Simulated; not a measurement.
## CH5Cl2GeN, SMILES C[NH][GeH]([Cl])[Cl]: energies of removing a hydrogen, step by step

Program: the DFT code, driven from Python.

Run as a notebook:

**Cell 1**
```python
import dft as az
```

**Cell 2**
```python
def single_point(molecule, charge=0, unpaired=0):
    calc = molecule.calculation().basis(gaussian="def2-SVP").functional("r2scan", dispersion="d3bj")
    if charge:
        calc = calc.charge(charge)
    if unpaired:
        calc = calc.spin("collinear", total=unpaired)
    return calc.run().report["free_energy_ev"]
```

**Cell 3**
```python
def without(molecule, index):
    rest = az.Crystal.molecule()
    for i, site in enumerate(molecule.cartesian_sites):
        if i != index:
            rest = rest.atom(site.symbol, site.position_ang)
    return rest
```

**Cell 4**
```python
geometry_ang = [
    ("C", (-0.6162, -1.0945, 0.6932)),
    ("N", (-0.3705, 0.3756, 0.7226)),
    ("Ge", (0.5447, 0.8499, -0.8365)),
    ("Cl", (-0.6516, 0.7171, -2.5504)),
    ("Cl", (1.2972, 2.8751, -0.6513)),
    ("H", (-1.2055, -1.3231, 1.6056)),
    ("H", (0.2974, -1.6464, 0.6214)),
    ("H", (-1.2812, -1.2632, -0.1924)),
    ("H", (0.2801, 0.5616, 1.5733)),
    ("H", (1.7887, -0.1033, -0.9826)),
]
geometry = az.Crystal.molecule()
for symbol, xyz in geometry_ang:
    geometry = geometry.atom(symbol, xyz)
```

**Cell 5**
```python
whole = single_point(geometry, 0)
hydrogen = single_point(az.Crystal.molecule().atom("H", (0, 0, 0)), 0, 1)
print(f"E(molecule) = {whole:.5f} eV, E(H) = {hydrogen:.5f} eV")
for index in [7, 8, 9]:
    radical = single_point(without(geometry, index), 0, 1)
    print(f"H{index}: homolysis {(radical + hydrogen - whole):.3f} eV")
    anion = single_point(without(geometry, index), -1)
    print(f"H{index}: loss of a proton {(anion - whole):.3f} eV")
```
Output:
```text
DeckWarning: the engine holds no damping parameters fitted to this dispersion correction and functional, so the run takes those fitted to r2scan beside the three-body term, which d3bj leaves out (hamiltonian.dispersion, under Limitations)
E(molecule) = -84154.24401 eV, E(H) = -13.58417 eV
H7: homolysis 4.730 eV
H7: loss of a proton 18.076 eV
H8: homolysis 4.383 eV
H8: loss of a proton 16.564 eV
H9: homolysis 3.399 eV
H9: loss of a proton 15.918 eV
```

Total energies depend on the basis set; only differences at equal settings carry meaning. Warnings are shown shortened and without file and line. The geometry is a force-field or estimated start, not a minimum of this method, and the basis set is short of its limit. All parts are taken at fixed geometry, without zero-point energy. Anions want diffuse functions, which this basis lacks. A dispersion term here runs with damping parameters fitted for another variant or functional. The whole script took 110 s on 1 thread of Arm Neoverse V1, on a shared host, peak memory 0.31 GiB.
